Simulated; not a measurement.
# AlGa2As3: properties of a relaxed candidate, part 2 of 3

Aim: for this structure of AlGa2As3, see whether it has a gap, which orbitals make up the states near it and how charge is shared, tighten the relaxation and compute its phonons.

DFT PBE, scalar-relativistic, plane waves, PAW.

## (4) A stricter relaxation, on the response runs' mesh and smearing

Input file input.yaml:

```yaml
crystal:
  lattice:
    - [4.0477417346, 2.89e-08, 0.0]
    - [-2.0238708923, 3.5054471556, 0.0]
    - [0.0, 0.0, 19.9902996]
  atoms:
    - { symbol: Al, position: [0.3333333333, 0.6666666667, 0.3329] }
    - { symbol: Al, position: [0.6666666667, 0.3333333333, 0.8329] }
    - { symbol: Ga, position: [0.3333333333, 0.6666666667, 0.666898] }
    - { symbol: Ga, position: [0.3333333333, 0.6666666667, 0.999988] }
    - { symbol: Ga, position: [0.6666666667, 0.3333333333, 0.166898] }
    - { symbol: Ga, position: [0.6666666667, 0.3333333333, 0.499988] }
    - { symbol: As, position: [0.3333333333, 0.6666666667, 0.124824] }
    - { symbol: As, position: [0.3333333333, 0.6666666667, 0.457593] }
    - { symbol: As, position: [0.3333333333, 0.6666666667, 0.791798] }
    - { symbol: As, position: [0.6666666667, 0.3333333333, 0.291798] }
    - { symbol: As, position: [0.6666666667, 0.3333333333, 0.624824] }
    - { symbol: As, position: [0.6666666667, 0.3333333333, 0.957593] }
basis:
  ecutwfc: 420
kpoints:
  mp_grid: { grid: [12, 12, 2] }
hamiltonian:
  xc: pbe
scf:
  occupations: { method: fixed }
output:
  forces: true
  stress: true
  eigenvalues: true
relax:
  adjacent_minimum: "off"
  f_tol: 0.001
  max_steps: 60
  cell: { stress_tol: 0.01 }
```

Launch:

```
dft run input.yaml --threads 4 --pin off --max-ram 8192MiB --backend cpu --events-out ev --progress --plain --runs-dir out
```

The program printed:

```text
Warning: RAYON_NUM_THREADS=4 ignored (pool sized by the plan → 4); use --threads N
Engine: dft, aarch64-unknown-linux-gnu
Pseudopotentials: kind: paw
Pseudopotential: Al, paw, valence charge 3, recommended cutoff 420 eV (normal), Al.paw
Pseudopotential: Ga, paw, valence charge 13, recommended cutoff 420 eV (normal), Ga.paw
Pseudopotential: As, paw, valence charge 15, recommended cutoff 420 eV (normal), As.paw
Functional definition: PBE
  parameter kappa = 0.804
  parameter beta = 0.06672455060314922
  exchange = pbe_x(kappa = kappa, mu = beta*pi^2/3)
  correlation = pbe_c(beta = beta)
Crystal: 12 atoms, lattice volume = 283.645 Å³
Basis set: ecut = 420 eV, 5539 PW (Γ), exchange–correlation on 60×60×270 points (8 copies of the dense FFT grid, shifted against one another)
Bands: 89, of which v1, the nominal top of the filled ones, is band 74 counted from 1 (73 counted from 0)
Symmetry: 12 space group operations
Space group: P63mc (ITA 186), of the structure as read, at distance tolerance 6.6e-5 Å
k-points: 38 of 288
Non-local potential: Al, projectors of the file, l = 0: 2, l = 1: 2, l = 2: 1
Non-local potential: Ga, projectors of the file, l = 0: 2, l = 1: 2, l = 2: 3, l = 3: 1
Non-local potential: As, projectors of the file, l = 0: 2, l = 1: 2, l = 2: 3, l = 3: 1
PAW form: soft (Blöchl's): semilocal exchange-correlation on the pseudo side does not see the compensation charge
PAW one-centre angular grid: Al, 110 points (default); XC on 64 Gauss nodes
PAW one-centre angular grid: Ga, 590 points (default); XC on 64 Gauss nodes
PAW one-centre angular grid: As, 590 points (default); XC on 64 Gauss nodes
Initial density: superposition of atomic densities (neutral atoms: chi_scale 0, normalization atom), corrected by the library's trained network
Initial wavefunctions: pseudopotential atomic-orbital guess
Functional: x = pbe(κ = 0.804, μ = 0.2195149727645171), c = pbe(β = 0.06672455060314922)
SCF iter   1: F=—  HF=-45348.544694 eV  |F-HF|=—  |Δ(HF+E_count)|=         —  Δρ=1.50e-3  dr2=1.65e-2  ethr=1.77e-3  ⟨swp⟩=4.9  Hψ=10539  notcnv=0  defer=448
preconditioner: auto → Resta (q_TF=auto, 2.448 Å⁻¹)  ε∞=3.5  [insulator: Δε(μ)=0.514 eV  Ē_g=13.074 eV  n_scr=80 (ndim 8)  ℏωp=20.7 eV  f_vac=0.064  ε∞_Penn≈3.5]
SCF iter   2: F=—  HF=-45348.537545 eV  |F-HF|=—  |Δ(HF+E_count)|=   7.15e-3  Δρ=8.04e-4  dr2=2.95e-3  ethr=1.12e-5  ⟨swp⟩=2.3  Hψ=5680  notcnv=0  defer=493
SCF iter   3: F=—  HF=-45348.537383 eV  |F-HF|=—  |Δ(HF+E_count)|=   1.61e-4  Δρ=4.04e-4  dr2=5.77e-4  ethr=1.99e-6  ⟨swp⟩=2.0  Hψ=4789  notcnv=0  defer=493
SCF iter   4: F=—  HF=-45348.537267 eV  |F-HF|=—  |Δ(HF+E_count)|=   1.16e-4  Δρ=1.58e-4  dr2=1.10e-4  ethr=3.90e-7  ⟨swp⟩=2.0  Hψ=4715  notcnv=0  defer=459
SCF iter   5: F=—  HF=-45348.537334 eV  |F-HF|=—  |Δ(HF+E_count)|=   6.64e-5  Δρ=4.34e-5  dr2=9.54e-6  ethr=7.42e-8  ⟨swp⟩=3.0  Hψ=5704  notcnv=0  defer=346
SCF iter   6: F=—  HF=-45348.537413 eV  |F-HF|=—  |Δ(HF+E_count)|=   7.94e-5  Δρ=1.86e-5  dr2=1.26e-6  ethr=6.44e-9  ⟨swp⟩=2.0  Hψ=5852  notcnv=0  defer=342
SCF iter   7: F=—  HF=-45348.537413 eV  |F-HF|=—  |Δ(HF+E_count)|=   9.35e-8  Δρ=6.95e-6  dr2=1.20e-7  ethr=8.50e-10  ⟨swp⟩=2.0  Hψ=5852  notcnv=0  defer=342
SCF iter   8: F=-45348.537413 eV  HF=-45348.537413 eV  |F-HF|=3.66e-9  |Δ(HF+E_count)|=   3.74e-7  Δρ=1.80e-6  dr2=1.07e-8  ethr=6.76e-11  ⟨swp⟩=11.1  Hψ=17653  notcnv=0
SCF 1 converged in 8 iterations: F = -45348.537413 eV  dr2 = 1.07e-8
relax step   1: F+E_penalty+E_count = -45348.53741336 eV  Δ(F+E_penalty+E_count) = +0.000e0 eV  max|allowed force component| = 1.052e-3 eV/Å  Δτ_max = 0.0000 Å  P = -0.007 GPa  Ω = 283.645 Å³  (8 SCF iters, dr2 threshold 1.00e-7 eV, accepted)
Crystal: 12 atoms, lattice volume = 283.613 Å³
Initial density: handed on by an earlier stage of this run
Initial wavefunctions: those handed on with the density
iter 1 solved again at ethr=1.48e-9 eV; its pass at ethr=3.10e-3 eV (dr2=2.19e-6 eV) is discarded
SCF iter   1: F=—  HF=-45348.537390 eV  |F-HF|=—  |Δ(HF+E_count)|=         —  Δρ=3.56e-5  dr2=3.11e-6  ethr=1.48e-9  ⟨swp⟩=2.1  Hψ=12316  notcnv=0  defer=344
preconditioner: auto → Resta (q_TF=auto, 2.448 Å⁻¹)  ε∞=3.5  [insulator: Δε(μ)=0.523 eV  Ē_g=13.060 eV  n_scr=80 (ndim 8)  ℏωp=20.7 eV  f_vac=0.059  ε∞_Penn≈3.5]
SCF iter   2: F=—  HF=-45348.537422 eV  |F-HF|=—  |Δ(HF+E_count)|=   3.21e-5  Δρ=1.91e-5  dr2=9.31e-7  ethr=1.48e-9  ⟨swp⟩=2.0  Hψ=3701  notcnv=0  defer=344
SCF iter   3: F=—  HF=-45348.537422 eV  |F-HF|=—  |Δ(HF+E_count)|=   2.47e-7  Δρ=3.45e-6  dr2=5.81e-8  ethr=6.29e-10  ⟨swp⟩=2.0  Hψ=4678  notcnv=0  defer=344
SCF iter   4: F=—  HF=-45348.537422 eV  |F-HF|=—  |Δ(HF+E_count)|=   2.48e-8  Δρ=1.42e-6  dr2=6.20e-9  ethr=3.93e-11  ⟨swp⟩=2.0  Hψ=5850  notcnv=0  defer=344
SCF iter   5: F=—  HF=-45348.537422 eV  |F-HF|=—  |Δ(HF+E_count)|=  1.38e-10  Δρ=5.38e-7  dr2=9.29e-10  ethr=4.19e-12  ⟨swp⟩=2.0  Hψ=4710  notcnv=0  defer=344
SCF iter   6: F=-45348.537422 eV  HF=-45348.537422 eV  |F-HF|=4.37e-11  |Δ(HF+E_count)|=  3.57e-10  Δρ=1.69e-7  dr2=1.07e-10  ethr=1.00e-12  ⟨swp⟩=8.0  Hψ=16560  notcnv=0
SCF 2 converged in 6 iterations: F = -45348.537422 eV  dr2 = 1.07e-10
relax step   2: F+E_penalty+E_count = -45348.53742222 eV  Δ(F+E_penalty+E_count) = -8.857e-6 eV  max|allowed force component| = 1.718e-3 eV/Å  Δτ_max = 0.0004 Å  P = -0.001 GPa  Ω = 283.613 Å³  energy of the carried Pulay correction = +6.315e-6 eV  (6 SCF iters, dr2 threshold 6.88e-10 eV, accepted)
Crystal: 12 atoms, lattice volume = 283.615 Å³
iter 1 solved again at ethr=2.94e-10 eV; its pass at ethr=3.10e-3 eV (dr2=4.36e-7 eV) is discarded
SCF iter   1: F=—  HF=-45348.537392 eV  |F-HF|=—  |Δ(HF+E_count)|=         —  Δρ=1.68e-5  dr2=5.95e-7  ethr=2.94e-10  ⟨swp⟩=2.1  Hψ=12314  notcnv=0  defer=44
preconditioner: auto → Resta (q_TF=auto, 2.448 Å⁻¹)  ε∞=3.5  [insulator: Δε(μ)=0.524 eV  Ē_g=13.060 eV  n_scr=80 (ndim 8)  ℏωp=20.7 eV  f_vac=0.059  ε∞_Penn≈3.5]
SCF iter   2: F=—  HF=-45348.537425 eV  |F-HF|=—  |Δ(HF+E_count)|=   3.26e-5  Δρ=8.89e-6  dr2=1.77e-7  ethr=2.94e-10  ⟨swp⟩=2.0  Hψ=3710  notcnv=0  defer=44
SCF iter   3: F=—  HF=-45348.537425 eV  |F-HF|=—  |Δ(HF+E_count)|=   4.72e-8  Δρ=1.12e-6  dr2=9.15e-9  ethr=1.20e-10  ⟨swp⟩=2.0  Hψ=3950  notcnv=0  defer=44
SCF iter   4: F=—  HF=-45348.537425 eV  |F-HF|=—  |Δ(HF+E_count)|=   1.47e-9  Δρ=5.82e-7  dr2=9.64e-10  ethr=6.18e-12  ⟨swp⟩=2.0  Hψ=4710  notcnv=0  defer=44
SCF iter   5: F=-45348.537425 eV  HF=-45348.537425 eV  |F-HF|=5.09e-11  |Δ(HF+E_count)|=  1.82e-10  Δρ=2.50e-7  dr2=1.75e-10  ethr=1.00e-12  ⟨swp⟩=7.1  Hψ=14755  notcnv=0
SCF 3 converged in 5 iterations: F = -45348.537425 eV  dr2 = 1.75e-10
relax step   3: F+E_penalty+E_count = -45348.53742504 eV  Δ(F+E_penalty+E_count) = -2.824e-6 eV  max|allowed force component| = 3.057e-4 eV/Å  Δτ_max = 0.0002 Å  P = -0.001 GPa  Ω = 283.615 Å³  energy of the carried Pulay correction = +5.990e-6 eV  (5 SCF iters, dr2 threshold 3.14e-10 eV, accepted)
Initial wavefunctions: pseudopotential atomic-orbital guess (no wavefunctions were taken with the density)
iter 1 solved again at ethr=1.11e-7 eV; its pass at ethr=3.10e-3 eV (dr2=1.64e-4 eV) is discarded
SCF iter   1: F=—  HF=-45348.537342 eV  |F-HF|=—  |Δ(HF+E_count)|=         —  Δρ=1.46e-6  dr2=3.91e-9  ethr=1.11e-7  ⟨swp⟩=2.7  Hψ=17457  notcnv=0  defer=493
eigensolver tolerance schedule: the retry pair's looser diagonalisation over-reported the residual by 41917.35 of it (diagonalisation noise at an unbounded share of the residual, at the tolerance the schedule requests for it); recorded, not acted on — ethr = c·dr2/N_el stays at c = 1.0e-1
preconditioner: auto → Resta (q_TF=auto, 2.448 Å⁻¹)  ε∞=3.5  [insulator: Δε(μ)=0.524 eV  Ē_g=13.063 eV  n_scr=80 (ndim 8)  ℏωp=20.7 eV  f_vac=0.059  ε∞_Penn≈3.5]
SCF iter   2: F=—  HF=-45348.537414 eV  |F-HF|=—  |Δ(HF+E_count)|=   7.14e-5  Δρ=8.12e-7  dr2=1.40e-9  ethr=2.64e-12  ⟨swp⟩=3.0  Hψ=7854  notcnv=0  defer=424
SCF iter   3: F=—  HF=-45348.537414 eV  |F-HF|=—  |Δ(HF+E_count)|=  9.68e-10  Δρ=3.81e-7  dr2=3.54e-10  ethr=1.00e-12  ⟨swp⟩=2.1  Hψ=4265  notcnv=0  defer=424
SCF iter   4: F=—  HF=-45348.537414 eV  |F-HF|=—  |Δ(HF+E_count)|=  1.02e-10  Δρ=1.49e-7  dr2=4.99e-11  ethr=1.00e-12  ⟨swp⟩=2.0  Hψ=3704  notcnv=0  defer=424
SCF iter   5: F=—  HF=-45348.537414 eV  |F-HF|=—  |Δ(HF+E_count)|=  7.28e-12  Δρ=3.78e-8  dr2=5.97e-12  ethr=1.00e-12  ⟨swp⟩=1.0  Hψ=3038  notcnv=0  defer=424
SCF iter   6: F=-45348.537414 eV  HF=-45348.537414 eV  |F-HF|=2.91e-11  |Δ(HF+E_count)|=  7.28e-12  Δρ=1.69e-8  dr2=7.72e-13  ethr=1.00e-12  ⟨swp⟩=12.1  Hψ=19142  notcnv=0
SCF 4 converged in 6 iterations: F = -45348.537414 eV  dr2 = 7.72e-13
relax step   4: F+E_penalty+E_count = -45348.53741364 eV  Δ(F+E_penalty+E_count) = +1.140e-5 eV  max|allowed force component| = 3.063e-4 eV/Å  Δτ_max = 0.0000 Å  P = -0.001 GPa  Ω = 283.615 Å³  stress off target by 1.45e-3 GPa  SCF on the basis re-selected at this cell (its energy is not comparable with the rows above)  (6 SCF iters)
basis re-selected at this cell: Δ(F+E_penalty+E_count) = +1.140e-5 eV, ΔP = +0.000 GPa vs the last step (what re-selecting the basis moved, of the pressure what is left beyond the Pulay correction that the steps carried, after the strain that the cell walked since its last selection, with what the two solves' SCF thresholds leave and, on support functions, any second-order correction that the steps lacked; it is no measure of the basis error at this ecutwfc). This SCF's stress stands 1.45e-3 GPa from its target on what of the cell is left free (relax.cell.stress_tol is 1.00e-2 GPa) and its largest allowed force component is 3.06e-4 eV/Å (relax.f_tol is 1.00e-3 eV/Å): within both
SCF converged after 6 iterations
Free energy (F): -45348.537414 eV
Harris-Foulkes:  -45348.537414 eV  (|F-HF|=2.91e-11)
Internal energy: -45348.537414 eV  (E = F + TS)
E sigma→0 (E₀):  -45348.537414 eV
Fermi energy:    7.135182 eV
--- Per-component energies (eV) ---
  E_band       = -1869.776163
  E_kinetic    = 1124.414079
  E_local      = -21618.719246  (includes V_loc(G=0)·N_el)
  E_nonlocal   = -2302.647257
  E_hartree    = 10977.372941
  E_xc         = -828.459745
  E_vxc        = -762.028059  (∫ρ·V_xc dr)
  E_paw        = -19904.466720  (= ΣΔE_a)
  E_vpaw       = -265.541171  (= ΣTr[D̂ρ^β])
  E_aug_tail   = -0.000388  (compensation charges beyond the density's cutoff)
  E_ewald      = -12796.031077
  E_smearing   = -0.000000  (= −TS)
  E_closure    = 0.000000  (closes the sum)
  Σ components = -45348.537414   (vs F -45348.537414, Δ=0.00e0)
--- Forces (eV/Å), atoms counted from 1 ---
  atom   1  Al     0.00000000     0.00000000    -0.00013278
  atom   2  Al     0.00000000    -0.00000000    -0.00013278
  atom   3  Ga    -0.00000000     0.00000000    -0.00028309
  atom   4  Ga    -0.00000000     0.00000000    -0.00029065
  atom   5  Ga     0.00000000    -0.00000000    -0.00028309
  atom   6  Ga     0.00000000    -0.00000000    -0.00029065
  atom   7  As    -0.00000000     0.00000000     0.00030699
  atom   8  As    -0.00000000     0.00000000     0.00026887
  atom   9  As    -0.00000000     0.00000000     0.00013457
  atom  10  As     0.00000000    -0.00000000     0.00013457
  atom  11  As     0.00000000    -0.00000000     0.00030699
  atom  12  As     0.00000000    -0.00000000     0.00026887
  max |Σ_I F_I| component: 7.81e-6 eV/Å
--- Stress (GPa, compression-positive) ---
       -0.001446       0.000000      -0.000000
        0.000000      -0.001446      -0.000000
       -0.000000      -0.000000       0.000451
  P = ⅓ Tr σ = -0.0008 GPa (-0.008 kbar)
--- Band table (eV; the first three rows and the last of 38) ---
  k-point 0: bands = ["-27.9182", "-27.9182", "-27.9165", "-27.9165", "-27.9165", "-27.9165", "-27.9089", "-27.9089", "-27.9089", "-27.9089", "-27.8444", "-27.8444", "-27.8444", "-27.8444", "-27.8254", "-27.8254", "-27.8240", "-27.8240", "-27.8240", "-27.8240", "-27.7102", "-27.7102", "-27.6980", "-27.6980", "-27.6980", "-27.6980", "-27.6777", "-27.6777", "-27.6777", "-27.6777", "-7.6028", "-7.6027", "-7.5693", "-7.5692", "-7.5489", "-7.5489", "-7.5489", "-7.5489", "-7.5412", "-7.5412", "-7.5412", "-7.5412", "-7.4900", "-7.4900", "-7.4900", "-7.4900", "-7.4824", "-7.4824", "-7.4823", "-7.4823", "-5.1489", "-4.9514", "-4.7626", "-4.2056", "-4.0436", "-3.6090", "0.9490", "1.8691", "2.2656", "4.2843", "4.7232", "5.9959", "5.9959", "6.1451", "6.1451", "6.3236", "6.3236", "6.6944", "6.6944", "6.8913", "6.8913", "6.9494", "7.1352", "7.1352", "7.6590", "8.0066", "8.2124", "8.8438", "8.8458", "9.4622", "10.7603", "10.7603", "11.0345", "11.0345", "11.1316", "11.1688", "11.1688", "11.4285", "11.7706"]
  k-point 1: bands = ["-27.9182", "-27.9182", "-27.9165", "-27.9165", "-27.9165", "-27.9165", "-27.9089", "-27.9089", "-27.9089", "-27.9089", "-27.8444", "-27.8444", "-27.8444", "-27.8444", "-27.8254", "-27.8254", "-27.8240", "-27.8240", "-27.8240", "-27.8240", "-27.7102", "-27.7102", "-27.6980", "-27.6980", "-27.6980", "-27.6980", "-27.6777", "-27.6777", "-27.6777", "-27.6777", "-7.6028", "-7.6028", "-7.5693", "-7.5693", "-7.5489", "-7.5489", "-7.5489", "-7.5489", "-7.5412", "-7.5412", "-7.5412", "-7.5412", "-7.4900", "-7.4900", "-7.4900", "-7.4900", "-7.4823", "-7.4823", "-7.4823", "-7.4823", "-5.0825", "-5.0825", "-4.5186", "-4.5186", "-3.7603", "-3.7603", "1.2462", "1.2462", "3.1961", "3.1961", "5.8940", "5.8940", "6.0486", "6.0486", "6.0486", "6.0486", "6.4977", "6.4977", "6.4977", "6.4977", "7.0465", "7.0465", "7.0465", "7.0465", "8.0530", "8.0530", "8.4884", "8.4884", "9.1660", "9.1660", "10.8465", "10.8465", "10.8465", "10.8465", "11.0665", "11.0665", "11.4763", "11.4763", "11.4763"]
  k-point 2: bands = ["-27.9182", "-27.9182", "-27.9165", "-27.9165", "-27.9165", "-27.9165", "-27.9089", "-27.9089", "-27.9088", "-27.9088", "-27.8444", "-27.8444", "-27.8443", "-27.8443", "-27.8254", "-27.8254", "-27.8240", "-27.8240", "-27.8240", "-27.8240", "-27.7102", "-27.7102", "-27.6980", "-27.6980", "-27.6980", "-27.6980", "-27.6777", "-27.6777", "-27.6776", "-27.6776", "-7.6048", "-7.6047", "-7.5701", "-7.5697", "-7.5512", "-7.5510", "-7.5474", "-7.5474", "-7.5403", "-7.5402", "-7.5395", "-7.5395", "-7.4908", "-7.4907", "-7.4899", "-7.4899", "-7.4833", "-7.4833", "-7.4822", "-7.4821", "-5.0832", "-4.8858", "-4.7025", "-4.1475", "-3.9916", "-3.5609", "0.9849", "1.8688", "2.2769", "4.1587", "4.5922", "5.3869", "5.6149", "5.7242", "5.8660", "6.0286", "6.1907", "6.1933", "6.3218", "6.4575", "6.5963", "6.7790", "6.8919", "7.0492", "8.4377", "8.6094", "8.7961", "9.2681", "9.3425", "9.8728", "10.6462", "10.6938", "10.8853", "10.9192", "11.2327", "11.2870", "11.3759", "11.6229", "11.7001"]
  k-point 37: bands = ["-27.9175", "-27.9175", "-27.9165", "-27.9165", "-27.9162", "-27.9162", "-27.9086", "-27.9086", "-27.9086", "-27.9086", "-27.8439", "-27.8439", "-27.8437", "-27.8437", "-27.8247", "-27.8247", "-27.8242", "-27.8242", "-27.8241", "-27.8241", "-27.7095", "-27.7095", "-27.6983", "-27.6983", "-27.6982", "-27.6982", "-27.6771", "-27.6771", "-27.6769", "-27.6769", "-7.6348", "-7.6348", "-7.6078", "-7.6078", "-7.5475", "-7.5475", "-7.5338", "-7.5338", "-7.5215", "-7.5215", "-7.5212", "-7.5212", "-7.4917", "-7.4917", "-7.4913", "-7.4913", "-7.4880", "-7.4880", "-7.4843", "-7.4843", "-3.2221", "-3.2221", "-3.1033", "-3.1033", "-3.0628", "-3.0628", "0.7844", "0.7844", "0.9986", "0.9986", "1.8469", "1.8469", "3.0327", "3.0327", "3.5984", "3.5984", "4.3922", "4.3922", "4.6085", "4.6085", "4.6449", "4.6449", "5.5936", "5.5936", "9.2953", "9.2953", "9.7373", "9.7373", "10.9746", "10.9746", "11.2907", "11.2907", "11.8183", "11.8183", "13.2032", "13.2032", "13.2560", "13.2560", "13.3987"]
--- Relaxed structure (3 steps of the walk, 3 accepted, 1 SCFs on fresh bases) ---
  F+E_penalty+E_count = -45348.53741364 eV   max|allowed force component| = 3.063e-4 eV/Å   (the final SCF, on the basis selected at the relaxed cell)
  cell:  # Å, volume = 283.6145 Å³
    - [4.047237709155827, 2.8880160286214732e-8, -6.41931535920287e-21]
    - [-2.023618879588866, 3.5050106568432016, 3.209657719270022e-21]
    - [-3.170262474053677e-20, -4.297039772610873e-33, 19.993113585691024]
  atoms:
    - { symbol: Al, position: [0.33333333333333337, 0.6666666666666666, 0.3329106008469843] }
    - { symbol: Al, position: [0.6666666666666667, 0.3333333333333333, 0.8329106008469843] }
    - { symbol: Ga, position: [0.33333333333333337, 0.6666666666666666, 0.6669063978263833] }
    - { symbol: Ga, position: [0.33333333333333337, 0.6666666666666666, 0.9999933097863029] }
    - { symbol: Ga, position: [0.6666666666666667, 0.3333333333333333, 0.1669063978263831] }
    - { symbol: Ga, position: [0.6666666666666667, 0.3333333333333333, 0.4999933097863027] }
    - { symbol: As, position: [0.33333333333333337, 0.6666666666666666, 0.12481453553053268] }
    - { symbol: As, position: [0.33333333333333337, 0.6666666666666666, 0.45758490594070683] }
    - { symbol: As, position: [0.33333333333333337, 0.6666666666666666, 0.7917912500690905] }
    - { symbol: As, position: [0.6666666666666667, 0.3333333333333333, 0.2917912500690904] }
    - { symbol: As, position: [0.6666666666666667, 0.3333333333333333, 0.6248145355305328] }
    - { symbol: As, position: [0.6666666666666667, 0.3333333333333333, 0.9575849059407068] }
```

Wall time 2 min (4 threads of Arm Neoverse V1, shared host); peak memory 1.2 GiB.

The steps of the relaxation:

| step | energy from step 1 (eV/cell) | largest force component (eV/Å) | pressure (GPa) | volume (Å³) |
| --- | --- | --- | --- | --- |
| 1 | 0.0000 | 0.0011 | -0.01 | 283.65 |
| 2 | 0.0000 | 0.0017 | 0.00 | 283.61 |
| 3 | 0.0000 | 0.0003 | 0.00 | 283.61 |
| 4 | 0.0000 | 0.0003 | 0.00 | 283.61 |

Step 1 is the start. Step 4 repeats the geometry before it on a plane-wave basis chosen anew for that cell, so its energy need not be comparable with the rows above.

|  | before | after | change |
| --- | --- | --- | --- |
| a (Å) | 4.048 | 4.047 | 0.0 % |
| b (Å) | 4.048 | 4.047 | 0.0 % |
| c (Å) | 19.990 | 19.993 | 0.0 % |
| volume (Å³/atom) | 23.64 | 23.63 | 0.0 % |
| shortest distance (Å) | 2.477 | 2.477 | 0.0 % |
| space group (0.01 Å) | P6_3mc | P6_3mc | same |

Forces and stress were held to the start's 12 operations: a distortion of lower symmetry was not tested.

(Part 2 of 3 ends here.)
